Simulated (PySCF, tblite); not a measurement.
# CH₄BrNSi: bond homolysis, part 2 of 4

tblite 0.8.0 and PySCF 2.14.0. Atoms count from 0. Earlier steps stand in the parts before.

## (12) Single point (CH2N radical): PBE0-D3(BJ)/def2-TZVP

Geometry: PBE0-D3(BJ)/def2-SVPD.

The job: settings as JSON, then the geometry in Å.

```
{"job": {"kind": "sp", "xc": "PBE0", "basis": "def2-TZVP", "d3": "d3bj", "grid": 2}, "charge": 0, "multiplicity": 2}
C      1.475998    -0.272426     0.469979
N      0.364802     0.204810     0.750091
H      1.641458    -0.834743    -0.469158
H      2.342138    -0.152908     1.148977
```

What it wrote:

```text
coarse grid: 3392 points
cycle   1  E = -93.8892300082  dE =  3.787e-02  |g| = 1.565e-01  |ddm| = 1.027e+00
cycle   2  E = -93.8774740657  dE =  1.176e-02  |g| = 2.496e-01  |ddm| = 2.896e-01
cycle   3  E = -93.9078840100  dE = -3.041e-02  |g| = 3.653e-02  |ddm| = 1.828e-01
cycle   4  E = -93.9085688518  dE = -6.848e-04  |g| = 1.720e-02  |ddm| = 4.066e-02
cycle   5  E = -93.9087804059  dE = -2.116e-04  |g| = 6.022e-03  |ddm| = 1.581e-02
cycle   6  E = -93.9088324470  dE = -5.204e-05  |g| = 2.305e-03  |ddm| = 7.378e-03
cycle   7  E = -93.9088576578  dE = -2.521e-05  |g| = 9.475e-04  |ddm| = 7.170e-03
cycle   8  E = -93.9088625539  dE = -4.896e-06  |g| = 1.697e-04  |ddm| = 4.301e-03
final grid: 32944 points
cycle   9  E = -93.9042462953  dE = -1.202e-05  |g| = 2.285e-03  |ddm| = 1.042e-02
cycle  10  E = -93.9042466005  dE = -3.052e-07  |g| = 2.139e-03  |ddm| = 3.427e-03
cycle  11  E = -93.9042486878  dE = -2.087e-06  |g| = 5.593e-04  |ddm| = 1.756e-03
cycle  12  E = -93.9042488330  dE = -1.452e-07  |g| = 1.451e-04  |ddm| = 3.418e-04
cycle  13  E = -93.9042488556  dE = -2.256e-08  |g| = 5.251e-05  |ddm| = 1.335e-04
cycle  14  E = -93.9042488669  dE = -1.131e-08  |g| = 2.375e-05  |ddm| = 1.436e-04
cycle  15  E = -93.9042488697  dE = -2.795e-09  |g| = 5.495e-06  |ddm| = 9.471e-05
converged SCF energy = -93.9042488697
```

It took 0.85 s on 1 thread of AMD EPYC 9R45, shared host.

## (13) Single point (SiH2Br radical): PBE0-D3(BJ)/def2-TZVP

Geometry: PBE0-D3(BJ)/def2-SVPD.

The job: settings as JSON, then the geometry in Å.

```
{"job": {"kind": "sp", "xc": "PBE0", "basis": "def2-TZVP", "d3": "d3bj", "grid": 2}, "charge": 0, "multiplicity": 2}
Si    -1.075345     0.108300    -0.217965
Br    -1.698154     2.157734    -0.842121
H     -0.825816    -0.698094    -1.450960
H     -2.174703    -0.482474     0.603845
```

What it wrote:

```text
coarse grid: 18688 points
cycle   1  E = -2864.4151253474  dE = -1.076e+00  |g| = 2.098e-01  |ddm| = 1.202e+00
cycle   2  E = -2864.4199399211  dE = -4.815e-03  |g| = 1.400e-01  |ddm| = 3.066e-01
cycle   3  E = -2864.4278907201  dE = -7.951e-03  |g| = 4.469e-02  |ddm| = 1.571e-01
cycle   4  E = -2864.4289413866  dE = -1.051e-03  |g| = 6.256e-03  |ddm| = 4.146e-02
cycle   5  E = -2864.4289822663  dE = -4.088e-05  |g| = 1.859e-03  |ddm| = 1.381e-02
cycle   6  E = -2864.4289847112  dE = -2.445e-06  |g| = 6.085e-04  |ddm| = 2.972e-03
final grid: 35744 points
cycle   7  E = -2864.4289888319  dE = -2.916e-07  |g| = 5.233e-04  |ddm| = 1.182e-03
cycle   8  E = -2864.4289888919  dE = -5.999e-08  |g| = 4.991e-04  |ddm| = 8.630e-04
cycle   9  E = -2864.4289889821  dE = -9.016e-08  |g| = 4.191e-05  |ddm| = 3.597e-04
cycle  10  E = -2864.4289889855  dE = -3.382e-09  |g| = 2.254e-05  |ddm| = 1.034e-04
converged SCF energy = -2864.4289889855
```

Wall time 1.8 s (1 thread of AMD EPYC 9R45, shared host).

## (14) Relaxing the molecule with GFN2-xTB

This step treats CH₃BrNSi radical, labelled `C=N[SiH]Br` (the label fixes atoms and charge, not where charge and spin sit).

The job: settings as JSON, then the geometry in Å.

```
{"job": {"kind": "relax", "xc": "GFN2-xTB", "basis": "xTB"}, "charge": 0, "multiplicity": 2}
C      1.482500    -0.283700     0.468700
N      0.338800     0.229900     0.769600
Si    -1.066500     0.086400    -0.202000
Br    -1.679400     2.164400    -0.837100
H      1.651400    -0.837400    -0.456100
H      2.322000    -0.176400     1.139400
H     -2.182600    -0.469000     0.602100
```

What it wrote:

```text
step      E/eV     max force
  0    -336.51781    2.524
  1    -336.55647    2.234
  2    -336.58778    0.389
  3    -336.59258    0.321
  4    -336.60529    0.315
  5    -336.61409    0.414
  6    -336.63758    0.519
  7    -336.65794    0.516
  8    -336.67069    0.396
  9    -336.67858    0.156
 10    -336.68035    0.125
 11    -336.68163    0.135
 12    -336.68360    0.138
 13    -336.68536    0.131
 14    -336.68669    0.113
 15    -336.68767    0.108
 16    -336.68902    0.149
 17    -336.69110    0.164
 18    -336.69388    0.183
 19    -336.69750    0.200
 20    -336.70384    0.319
 21    -336.71424    0.691
 22    -336.73113    0.694
 23    -336.77670    0.870
 24    -336.81494    2.760
 25    -336.89294    1.178
 26    -336.84735    1.880
 27    -336.93602    0.682
 28    -336.95354    0.439
 29    -336.98832    0.758
 30    -337.01549    0.577
 31    -337.05535    0.432
 32    -337.06439    0.385
 33    -337.07354    0.249
 34    -337.08112    0.326
 35    -337.08571    0.187
 36    -337.08978    0.202
 37    -337.09210    0.089
 38    -337.09290    0.067
 39    -337.09316    0.068
 40    -337.09359    0.063
 41    -337.09409    0.066
 42    -337.09466    0.068
 43    -337.09498    0.050
 44    -337.09510    0.030
 45    -337.09519    0.030
 46    -337.09531    0.024
 47    -337.09542    0.025
 48    -337.09549    0.021
 49    -337.09551    0.014
 50    -337.09552    0.011
 51    -337.09554    0.013
 52    -337.09557    0.028
 53    -337.09563    0.042
 54    -337.09568    0.041
 55    -337.09572    0.027
 56    -337.09573    0.017
 57    -337.09575    0.016
 58    -337.09576    0.018
 59    -337.09577    0.014
 60    -337.09578    0.006
```

The steps of the relaxation: (not every step is listed)

| step | energy from step 0 (eV) | largest force (eV/Å) |
| --- | --- | --- |
| 0 | 0.0000 | 2.5242 |
| 1 | -0.0387 | 2.2339 |
| 2 | -0.0700 | 0.3885 |
| 3 | -0.0748 | 0.3208 |
| 4 | -0.0875 | 0.3154 |
| 5 | -0.0963 | 0.4144 |
| 6 | -0.1198 | 0.5187 |
| 7 | -0.1401 | 0.5156 |
| 8 | -0.1529 | 0.3958 |
| 12 | -0.1658 | 0.1379 |
| 16 | -0.1712 | 0.1490 |
| 20 | -0.1860 | 0.3193 |
| 24 | -0.2971 | 2.7602 |
| 28 | -0.4357 | 0.4391 |
| 32 | -0.5466 | 0.3854 |
| 36 | -0.5720 | 0.2024 |
| 40 | -0.5758 | 0.0626 |
| 44 | -0.5773 | 0.0298 |
| 48 | -0.5777 | 0.0214 |
| 52 | -0.5778 | 0.0281 |
| 55 | -0.5779 | 0.0271 |
| 56 | -0.5779 | 0.0172 |
| 57 | -0.5779 | 0.0159 |
| 58 | -0.5779 | 0.0176 |
| 59 | -0.5780 | 0.0143 |
| 60 | -0.5780 | 0.0064 |

Distances of close pairs at the start and the end, largest changes first:

| bond | before (Å) | after (Å) | change (Å) |
| --- | --- | --- | --- |
| N1–Si2 | 1.714 | 1.638 | -0.076 |
| Si2–Br3 | 2.258 | 2.213 | -0.044 |
| Si2–H6 | 1.483 | 1.444 | -0.040 |
| C0–N1 | 1.289 | 1.302 | +0.013 |
| C0–H4 | 1.091 | 1.081 | -0.010 |
| C0–H5 | 1.080 | 1.077 | -0.003 |

The next job starts from the end point, and lists it.

## (15) Infrared spectrum with GFN2-xTB

The job: settings as JSON, then the geometry in Å.

```
{"job": {"kind": "ir", "xc": "GFN2-xTB", "basis": "xTB"}, "charge": 0, "multiplicity": 2}
C      1.549825    -0.345882     0.454261
N      0.515041     0.420517     0.259574
Si    -1.103072     0.297940     0.033461
Br    -1.962087     2.317483    -0.253390
H      1.513621    -1.426125     0.489403
H      2.502599     0.139308     0.586625
H     -2.149737    -0.689031    -0.085354
```

What it wrote:

```text
mode    cm-1     km/mol
  1      81.5      5.32
  2     126.7     10.75
  3     266.9      3.24
  4     268.7     18.24
  5     416.8      0.64
  6     439.6     54.22
  7     667.2    191.12
  8     709.1     25.81
  9     948.5     70.12
 10    1099.4     14.43
 11    1420.4      8.51
 12    1487.6     65.56
 13    2410.2    227.31
 14    3018.1     34.83
 15    3089.6     12.49
ZPE 98.395  H(298)-E 116.878  G(298)-E 16.149 kJ/mol  S 337.85 J/(mol K)
```

The strongest bands and the atoms that carry them (share of the mass-weighted mode):

| cm⁻¹ | km/mol | atoms |
| --- | --- | --- |
| 269 | 18.2 | N1 46 %, C0 21 %, Br3 12 %, H4 11 % |
| 440 | 54.2 | Si2 66 %, Br3 20 % |
| 667 | 191.1 | H6 93 % |
| 709 | 25.8 | H5 40 %, H4 36 %, C0 23 % |
| 948 | 70.1 | Si2 39 %, C0 26 %, N1 17 %, H5 16 % |
| 1488 | 65.6 | N1 54 %, C0 39 % |
| 2410 | 227.3 | H6 96 % |
| 3018 | 34.8 | H4 93 % |

## (16) Optimising the geometry at PBE0-D3(BJ)/def2-SVPD

This step treats CH₃BrNSi radical, labelled `C=N[SiH]Br` (the label fixes atoms and charge, not where charge and spin sit).

Settings changed since step 15:

```diff
@@ -1,2 +1,2 @@
-{"job": {"kind": "ir", "xc": "GFN2-xTB", "basis": "xTB"}, "charge": 0, "multiplicity": 2}
+{"job": {"xc": "PBE0", "basis": "def2-SVPD", "d3": "d3bj", "grid": 1, "kind": "geom"}, "charge": 0, "multiplicity": 2}
 C      1.549825    -0.345882     0.454261
```

What it wrote:

```text
step   0  E = -2957.28992592  max force = 0.026486
step   1  E = -2957.29355528  max force = 0.005998
step   2  E = -2957.29513342  max force = 0.018843
step   3  E = -2957.29624073  max force = 0.028626
step   4  E = -2957.27862504  max force = 0.049616
step   5  E = -2957.29959240  max force = 0.019581
step   6  E = -2957.30402692  max force = 0.009351
step   7  E = -2957.29515819  max force = 0.029377
step   8  E = -2957.30568035  max force = 0.006770
step   9  E = -2957.30687990  max force = 0.004912
step  10  E = -2957.30449590  max force = 0.012056
step  11  E = -2957.30691242  max force = 0.004953
step  12  E = -2957.30729041  max force = 0.002080
step  13  E = -2957.30715533  max force = 0.004378
step  14  E = -2957.30738908  max force = 0.001402
step  15  E = -2957.30742086  max force = 0.000551
step  16  E = -2957.30742739  max force = 0.000565
step  17  E = -2957.30743182  max force = 0.000600
step  18  E = -2957.30743908  max force = 0.000601
step  19  E = -2957.30744113  max force = 0.000534
step  20  E = -2957.30744173  max force = 0.000493
optimisation converged
```

Wall time 2.1 min (1 thread of AMD EPYC 9R45, shared host).

Along the way: (the energy doesn't fall at every step)

| step | energy from step 0 (eV) | largest force component (eV/Å) |
| --- | --- | --- |
| 0 | 0.0000 | 1.3620 |
| 1 | -0.0988 | 0.3084 |
| 2 | -0.1417 | 0.9689 |
| 3 | -0.1718 | 1.4720 |
| 4 | 0.3075 | 2.5514 |
| 5 | -0.2630 | 1.0069 |
| 6 | -0.3837 | 0.4808 |
| 7 | -0.1424 | 1.5106 |
| 8 | -0.4287 | 0.3481 |
| 9 | -0.4613 | 0.2526 |
| 10 | -0.3965 | 0.6199 |
| 11 | -0.4622 | 0.2547 |
| 12 | -0.4725 | 0.1070 |
| 13 | -0.4688 | 0.2251 |
| 14 | -0.4752 | 0.0721 |
| 15 | -0.4761 | 0.0283 |
| 16 | -0.4762 | 0.0291 |
| 17 | -0.4764 | 0.0309 |
| 18 | -0.4766 | 0.0309 |
| 19 | -0.4766 | 0.0275 |
| 20 | -0.4766 | 0.0254 |

Close pairs (by a distance rule), those that changed most:

| bond | before (Å) | after (Å) | change (Å) |
| --- | --- | --- | --- |
| N1–Si2 | 1.638 | 1.740 | +0.102 |
| Si2–H6 | 1.444 | 1.504 | +0.060 |
| C0–N1 | 1.302 | 1.268 | -0.034 |
| C0–H4 | 1.081 | 1.109 | +0.027 |
| C0–H5 | 1.077 | 1.102 | +0.025 |
| Si2–Br3 | 2.213 | 2.222 | +0.009 |

The next job starts from the end point, and lists it.

| at the end point | value |
| --- | --- |
| point group (found at 0.08 Å tolerance) | C1 |
| rotational constants (GHz, main isotopes) | 14.698, 1.494, 1.390 |
| dipole moment (D) | 2.61 |
| ⟨S²⟩ | 0.756 |

## (17) Single point (CH3BrNSi radical, C=N[SiH]Br): PBE0-D3(BJ)/def2-TZVP

Geometry: PBE0-D3(BJ)/def2-SVPD.

The job: settings as JSON, then the geometry in Å.

```
{"job": {"kind": "sp", "xc": "PBE0", "basis": "def2-TZVP", "d3": "d3bj", "grid": 2}, "charge": 0, "multiplicity": 2}
C      1.391115    -0.370749     0.444431
N      0.637902     0.649095     0.423878
Si    -1.100987     0.622731     0.493267
Br    -1.879359     2.176461    -0.891517
H      1.025462    -1.417288     0.438404
H      2.486409    -0.246914     0.465332
H     -1.709075    -0.695884     0.103165
```

What it wrote:

```text
coarse grid: 31464 points
cycle   1  E = -2957.7734985403  dE = -7.315e-01  |g| = 3.265e-01  |ddm| = 1.602e+00
cycle   2  E = -2957.7118020921  dE =  6.170e-02  |g| = 4.834e-01  |ddm| = 6.060e-01
cycle   3  E = -2957.8146237360  dE = -1.028e-01  |g| = 9.656e-02  |ddm| = 3.996e-01
cycle   4  E = -2957.8179810366  dE = -3.357e-03  |g| = 2.740e-02  |ddm| = 6.866e-02
cycle   5  E = -2957.8183907055  dE = -4.097e-04  |g| = 1.166e-02  |ddm| = 3.274e-02
cycle   6  E = -2957.8184751223  dE = -8.442e-05  |g| = 1.650e-03  |ddm| = 1.185e-02
cycle   7  E = -2957.8184788999  dE = -3.778e-06  |g| = 6.900e-04  |ddm| = 3.689e-03
final grid: 63320 points
cycle   8  E = -2957.8184800548  dE = -4.933e-07  |g| = 5.622e-04  |ddm| = 1.425e-03
cycle   9  E = -2957.8184802125  dE = -1.576e-07  |g| = 5.127e-04  |ddm| = 8.852e-04
cycle  10  E = -2957.8184803253  dE = -1.128e-07  |g| = 1.600e-04  |ddm| = 4.217e-04
cycle  11  E = -2957.8184803567  dE = -3.147e-08  |g| = 1.404e-04  |ddm| = 1.967e-04
cycle  12  E = -2957.8184804030  dE = -4.622e-08  |g| = 3.630e-05  |ddm| = 3.570e-04
cycle  13  E = -2957.8184804076  dE = -4.639e-09  |g| = 1.663e-05  |ddm| = 1.208e-04
converged SCF energy = -2957.8184804076
```

Run time: 7.9 s. Hardware: 1 thread of AMD EPYC 9R45, shared host.

## (18) Relaxing the molecule with GFN2-xTB

This step treats CH3BrNSi radical, labelled `[CH]=N[SiH2]Br` (the label fixes atoms and charge, not where charge and spin sit).

The job: settings as JSON, then the geometry in Å.

```
{"job": {"kind": "relax", "xc": "GFN2-xTB", "basis": "xTB"}, "charge": 0, "multiplicity": 2}
C      1.482500    -0.283700     0.468700
N      0.338800     0.229900     0.769600
Si    -1.066500     0.086400    -0.202000
Br    -1.679400     2.164400    -0.837100
H      2.329800    -0.178500     1.159600
H     -0.862000    -0.696500    -1.461300
H     -2.182600    -0.469000     0.602100
```

What it wrote:

```text
step      E/eV     max force
  0    -336.29608    4.319
  1    -336.33272    5.560
  2    -336.48930    0.851
  3    -336.50722    0.571
  4    -336.52989    0.282
  5    -336.53372    0.305
  6    -336.54637    0.439
  7    -336.55892    0.693
  8    -336.57381    0.641
  9    -336.58403    0.357
 10    -336.59273    0.290
 11    -336.60129    0.315
 12    -336.61270    0.305
 13    -336.62007    0.293
 14    -336.62309    0.167
 15    -336.62507    0.165
 16    -336.62738    0.218
 17    -336.62986    0.210
 18    -336.63193    0.184
 19    -336.63307    0.116
 20    -336.63361    0.091
 21    -336.63399    0.094
 22    -336.63444    0.071
 23    -336.63485    0.084
 24    -336.63516    0.094
 25    -336.63541    0.070
 26    -336.63554    0.038
 27    -336.63560    0.027
 28    -336.63565    0.030
 29    -336.63571    0.037
 30    -336.63580    0.036
 31    -336.63590    0.033
 32    -336.63596    0.017
 33    -336.63598    0.014
 34    -336.63599    0.012
 35    -336.63601    0.017
 36    -336.63604    0.023
 37    -336.63608    0.022
 38    -336.63611    0.011
 39    -336.63611    0.005
```

Step by step: (not every step is listed)

| step | energy from step 0 (eV) | largest force (eV/Å) |
| --- | --- | --- |
| 0 | 0.0000 | 4.3188 |
| 1 | -0.0366 | 5.5598 |
| 2 | -0.1932 | 0.8506 |
| 3 | -0.2111 | 0.5707 |
| 4 | -0.2338 | 0.2822 |
| 5 | -0.2376 | 0.3054 |
| 6 | -0.2503 | 0.4388 |
| 7 | -0.2628 | 0.6928 |
| 8 | -0.2777 | 0.6407 |
| 10 | -0.2966 | 0.2900 |
| 12 | -0.3166 | 0.3047 |
| 14 | -0.3270 | 0.1668 |
| 16 | -0.3313 | 0.2184 |
| 18 | -0.3358 | 0.1843 |
| 20 | -0.3375 | 0.0912 |
| 22 | -0.3384 | 0.0705 |
| 24 | -0.3391 | 0.0943 |
| 26 | -0.3395 | 0.0378 |
| 28 | -0.3396 | 0.0302 |
| 30 | -0.3397 | 0.0362 |
| 32 | -0.3399 | 0.0166 |
| 34 | -0.3399 | 0.0118 |
| 35 | -0.3399 | 0.0166 |
| 36 | -0.3400 | 0.0233 |
| 37 | -0.3400 | 0.0218 |
| 38 | -0.3400 | 0.0108 |
| 39 | -0.3400 | 0.0054 |

Close pairs (by a distance rule), those that changed most:

| bond | before (Å) | after (Å) | change (Å) |
| --- | --- | --- | --- |
| C0–N1 | 1.289 | 1.219 | -0.071 |
| Si2–H5 | 1.497 | 1.454 | -0.042 |
| Si2–Br3 | 2.258 | 2.218 | -0.040 |
| Si2–H6 | 1.483 | 1.451 | -0.033 |
| C0–H4 | 1.098 | 1.080 | -0.019 |
| N1–Si2 | 1.714 | 1.713 | -0.001 |

The next job starts from the end point, and lists it.

## (19) Harmonic vibrations with GFN2-xTB

The job: settings as JSON, then the geometry in Å.

```
{"job": {"kind": "ir", "xc": "GFN2-xTB", "basis": "xTB"}, "charge": 0, "multiplicity": 2}
C      1.555292    -0.269875     0.581446
N      0.388342     0.076830     0.528679
Si    -1.103061     0.006595    -0.311636
Br    -1.520742     2.141556    -0.743722
H      2.256582     0.013900     1.351784
H     -1.168597    -0.667505    -1.598696
H     -2.047212    -0.448460     0.691701
```

What it wrote:

```text
mode    cm-1     km/mol
  1      94.6      3.18
  2     188.4      4.47
  3     226.8     14.55
  4     392.9      2.68
  5     448.4     47.98
  6     500.4    141.27
  7     571.5     22.40
  8     714.2    257.76
  9     758.2    270.43
 10     781.2    225.99
 11     956.4    121.08
 12    1925.6     14.96
 13    2317.8    248.70
 14    2370.3    168.90
 15    2981.2     54.32
ZPE 91.084  H(298)-E 109.277  G(298)-E 9.327 kJ/mol  S 335.24 J/(mol K)
```

The strongest bands and the atoms that carry them (share of the mass-weighted mode):

| cm⁻¹ | km/mol | atoms |
| --- | --- | --- |
| 500 | 141.3 | H6 36 %, H5 30 %, Si2 16 %, H4 10 % |
| 714 | 257.8 | H6 44 %, H5 29 % |
| 758 | 270.4 | H5 32 %, H6 23 %, Si2 21 % |
| 781 | 226.0 | H6 36 %, Si2 25 %, H5 25 % |
| 956 | 121.1 | H4 69 %, C0 17 %, N1 12 % |
| 2318 | 248.7 | H5 92 % |
| 2370 | 168.9 | H6 93 % |
| 2981 | 54.3 | H4 92 % |

[end of part 2 of 4]
